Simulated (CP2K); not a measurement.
**CH3B2I (SMILES IB1BC1) at GFN2-xTB**

What is the energy difference between two shapes of CH3B2I at GFN2-xTB? 

The calculation is run with CP2K 2026.2.

3 further runs of the same task are left out: 1 that didn't finish, 2 set aside as unsound or not needed.

## Step 1: The system as given

The species is CH3B2I (7 atoms), meant as a singlet with charge 0. SMILES: `IB1BC1`. The shape is that of a GFN2-xTB optimisation.

Bond lengths: I1–B2 2.098 Å, B2–B3 1.529 Å, B2–C4 1.571 Å, B3–C4 1.571 Å, B3–H5 1.159 Å, C4–H6 1.086 Å, C4–H7 1.085 Å. Some angles: I1–B2–B3 161.7°, I1–B2–C4 128.7°, B3–B2–C4 60.9°, B2–B3–C4 60.9°, B2–C4–B3 58.2°, B2–B3–H5 159.1°, C4–B3–H5 127.0°, B2–C4–H6 106.7°, B2–C4–H7 139.7°, B3–C4–H6 139.7°.

## Step 2: Energy and forces at GFN2-xTB

Input file calc.inp:

```
&GLOBAL
  PROJECT calc
  RUN_TYPE ENERGY_FORCE
  PRINT_LEVEL MEDIUM
&END GLOBAL

&FORCE_EVAL
  METHOD QUICKSTEP
  &DFT
    CHARGE 0
    MULTIPLICITY 1
    &QS
      METHOD XTB
      EPS_DEFAULT 1.0E-10
      &XTB
        GFN_TYPE TBLITE
        &TBLITE
          METHOD GFN2
        &END TBLITE
        CHECK_ATOMIC_CHARGES F
      &END XTB
    &END QS
    &POISSON
      PERIODIC NONE
      POISSON_SOLVER ANALYTIC
    &END POISSON
    ! self-consistent field
    &SCF
      SCF_GUESS ATOMIC
      EPS_SCF 1.0E-07
      MAX_SCF 150
      ADDED_MOS 8
      &DIAGONALIZATION
        ALGORITHM STANDARD
      &END DIAGONALIZATION
      &MIXING
        METHOD DIRECT_P_MIXING
        ALPHA 0.4
      &END MIXING
      &SMEAR ON
        METHOD FERMI_DIRAC
        ELECTRONIC_TEMPERATURE [K] 300
      &END SMEAR
    &END SCF
    &PRINT
      &MOMENTS
        PERIODIC F
        REFERENCE COM
        MAX_MOMENT 1
      &END MOMENTS
      &MO ON
        ENERGIES T
        OCCUPATION_NUMBERS T
        NDIGITS 6
        &EACH
          QS_SCF 0
        &END EACH
        ADD_LAST NUMERIC
      &END MO
      &HIRSHFELD OFF
      &END HIRSHFELD
    &END PRINT
  &END DFT
  ! structure
  &SUBSYS
    &CELL
      ABC [angstrom] 20.4 19.1 17.5
      PERIODIC NONE
    &END CELL
    &COORD
      I     -2.370930    -1.575120     0.475640
      B     -0.514900    -0.778790    -0.093590
      B      0.989310    -0.517720    -0.174240
      C      0.016370     0.690610     0.072190
      H      2.057870    -0.473470    -0.621110
      H     -0.557630     1.141310     0.876480
      H      0.379910     1.513190    -0.535360
    &END COORD
    &TOPOLOGY
      &CENTER_COORDINATES
      &END CENTER_COORDINATES
    &END TOPOLOGY
  &END SUBSYS
  ! extra output
  &PRINT
    &FORCES ON
    &END FORCES
  &END PRINT
&END FORCE_EVAL
```

Started as:

```
$ OMP_NUM_THREADS=1 cp2k.psmp -i calc.inp > calc.out 2>&1
```

The log of the run:

```text
CP2K| version string:                                       CP2K version 2026.2
[...]
 GLOBAL| Method name                                                        CP2K
[...]
 GLOBAL| Run type                                                   ENERGY_FORCE
[...]
                             - Atoms:                                          7
[...]
                             - Spherical basis functions:                     24
[...]
 Number of electrons:                                                         20
[...]
  *** SCF run converged in    18 steps ***
[...]
  Fermi energy:                                                -0.31640304567560
[...]
 TB_DIPOLE| Moment [Debye]          1.63250642       0.59531074      -0.40348013
 TB_DIPOLE| Derivative [a.u.]       0.00000000       0.00000000       0.00000000
[...]
 ENERGY| Total FORCE_EVAL ( QS ) energy [hartree]             -9.886618608387263
 FORCES| Atomic forces [hartree/bohr]
 FORCES|   Atom     x               y               z               |f|
 FORCES|      1 -6.44004914E-05 -4.46792885E-05  1.65814709E-05   8.01162112E-05
 FORCES|      2  4.72957497E-05  1.42878766E-04 -4.41107406E-05   1.56834267E-04
 FORCES|      3  6.77038617E-05 -8.66694323E-05 -3.34356729E-05   1.14949326E-04
 FORCES|      4 -1.63245705E-04  1.56192325E-04  1.95803166E-05   2.26778728E-04
 FORCES|      5  6.44530964E-05  2.96654583E-05  8.59004990E-06   7.14704835E-05
 FORCES|      6  1.39091210E-04  2.95844997E-05 -9.71962111E-05   1.72246076E-04
 FORCES|      7 -9.08977213E-05 -2.26972328E-04  1.29990787E-04   2.76905107E-04
 FORCES| Sum     7.18961566E-17  5.63785130E-17  8.67090687E-17
 FORCES| Total atomic force                                       1.25960536E-16
[...]
```

Wall time 0.85 s (1 thread of Intel Xeon 6975P-C (Granite Rapids), shared host); peak memory 0.19 GiB.

## Step 3: The distorted shape

Input file calc.inp:

```
&GLOBAL
 PROJECT_NAME calc
 RUN_TYPE ENERGY_FORCE
 PRINT_LEVEL MEDIUM
&END

&FORCE_EVAL
 METHOD QUICKSTEP
 &DFT
  ! Quickstep
  &QS
   METHOD XTB
   EPS_DEFAULT 1.0E-10
   &XTB
    GFN_TYPE TBLITE
    &TBLITE
     METHOD GFN2
    &END
    CHECK_ATOMIC_CHARGES F
   &END
  &END
  &POISSON
   PERIODIC NONE
   POISSON_SOLVER ANALYTIC
  &END
  ! SCF settings
  &SCF
   SCF_GUESS ATOMIC
   EPS_SCF 1.0E-07
   MAX_SCF 150
   ADDED_MOS 8
   &DIAGONALIZATION
    ALGORITHM STANDARD
   &END
   &MIXING
    METHOD DIRECT_P_MIXING
    ALPHA 0.4
   &END
   &SMEAR ON
    METHOD FERMI_DIRAC
    ELECTRONIC_TEMPERATURE [K] 300
   &END
  &END
  &PRINT
   &MOMENTS
    PERIODIC F
    REFERENCE COM
    MAX_MOMENT 1
   &END
   &MO ON
    ENERGIES T
    OCCUPATION_NUMBERS T
    NDIGITS 6
    &EACH
     QS_SCF 0
    &END
    ADD_LAST NUMERIC
   &END
   &HIRSHFELD OFF
   &END
  &END
 &END
 ! structure
 &SUBSYS
  &CELL
   ABC 20.4 19.8 17.5
   PERIODIC NONE
  &END
  &COORD
   I     -2.370930    -1.575120     0.475640
   B     -1.046161    -2.248166    -0.259367
   B      0.989310    -0.517720    -0.174240
   C      0.016370     0.690610     0.072190
   H      2.057870    -0.473470    -0.621110
   H     -0.557630     1.141310     0.876480
   H      0.379910     1.513190    -0.535360
  &END
  &TOPOLOGY
   &CENTER_COORDINATES
   &END
  &END
 &END
 &PRINT
  &FORCES ON
  &END
 &END
&END
```

Started as:

```
$ OMP_NUM_THREADS=1 cp2k.psmp -i calc.inp > calc.out 2>&1
```

The log of the run:

```text
CP2K| version string:                                       CP2K version 2026.2
[...]
 GLOBAL| Method name                                                        CP2K
[...]
 GLOBAL| Run type                                                   ENERGY_FORCE
[...]
                             - Atoms:                                          7
[...]
                             - Spherical basis functions:                     24
[...]
 Number of electrons:                                                         20
[...]
  *** SCF run converged in    27 steps ***
[...]
  Fermi energy:                                                -0.28632425749886
[...]
 TB_DIPOLE| Moment [Debye]         -0.46865095      -2.24094808      -0.18184763
 TB_DIPOLE| Derivative [a.u.]       0.00000000       0.00000000       0.00000000
[...]
 ENERGY| Total FORCE_EVAL ( QS ) energy [hartree]             -9.582958201835307
 FORCES| Atomic forces [hartree/bohr]
 FORCES|   Atom     x               y               z               |f|
 FORCES|      1 -5.31949212E-01  2.57129744E-01  2.89131242E-01   6.57786093E-01
 FORCES|      2  5.38110702E-01 -2.48028932E-01 -2.84530552E-01   6.57296823E-01
 FORCES|      3 -6.78757426E-02  8.19648313E-02  1.11509810E-02   1.07003245E-01
 FORCES|      4  7.16492824E-02 -5.68808092E-02 -4.46434371E-03   9.15913560E-02
 FORCES|      5 -4.66828529E-03 -1.53052781E-02 -5.57494169E-04   1.60110969E-02
 FORCES|      6 -5.45063445E-03 -1.88593915E-02 -4.85135677E-03   2.02218131E-02
 FORCES|      7  1.83890564E-04 -2.01642776E-05 -5.87847575E-03   5.88138584E-03
 FORCES| Sum    -3.98444298E-17  1.17175150E-16 -1.64798730E-17
 FORCES| Total atomic force                                       1.24856640E-16
[...]
```

Wall time 0.91 s (1 thread of Intel Xeon 6975P-C (Granite Rapids), shared host); peak memory 0.19 GiB.

## Step 4: Summary of results

Level: GFN2-xTB.

```
                                                  quantity        value
                                 first shape: total energy  -9.88662 Eh
    first shape: dipole moment (from atomic charges alone)       1.78 D
                                  first shape: HOMO energy    -10.10 eV
                                  first shape: LUMO energy     -7.71 eV
                                first shape: HOMO–LUMO gap      2.39 eV
                     first shape: largest force on an atom   0.014 eV/Å
                             distorted shape: total energy  -9.58296 Eh
distorted shape: dipole moment (from atomic charges alone)       2.30 D
                              distorted shape: HOMO energy     -8.48 eV
                              distorted shape: LUMO energy     -7.10 eV
                            distorted shape: HOMO–LUMO gap      1.39 eV
                 distorted shape: largest force on an atom  33.825 eV/Å
                    energy change with the atoms displaced     8.263 eV
```

In words: With the atoms displaced the energy rises by 8.26 eV (797 kJ/mol). The dipole (first shape) comes from point charges on the atoms alone, without atomic dipoles, so it is partial. The dipole (distorted shape) comes from point charges on the atoms alone, without atomic dipoles, so it is partial.
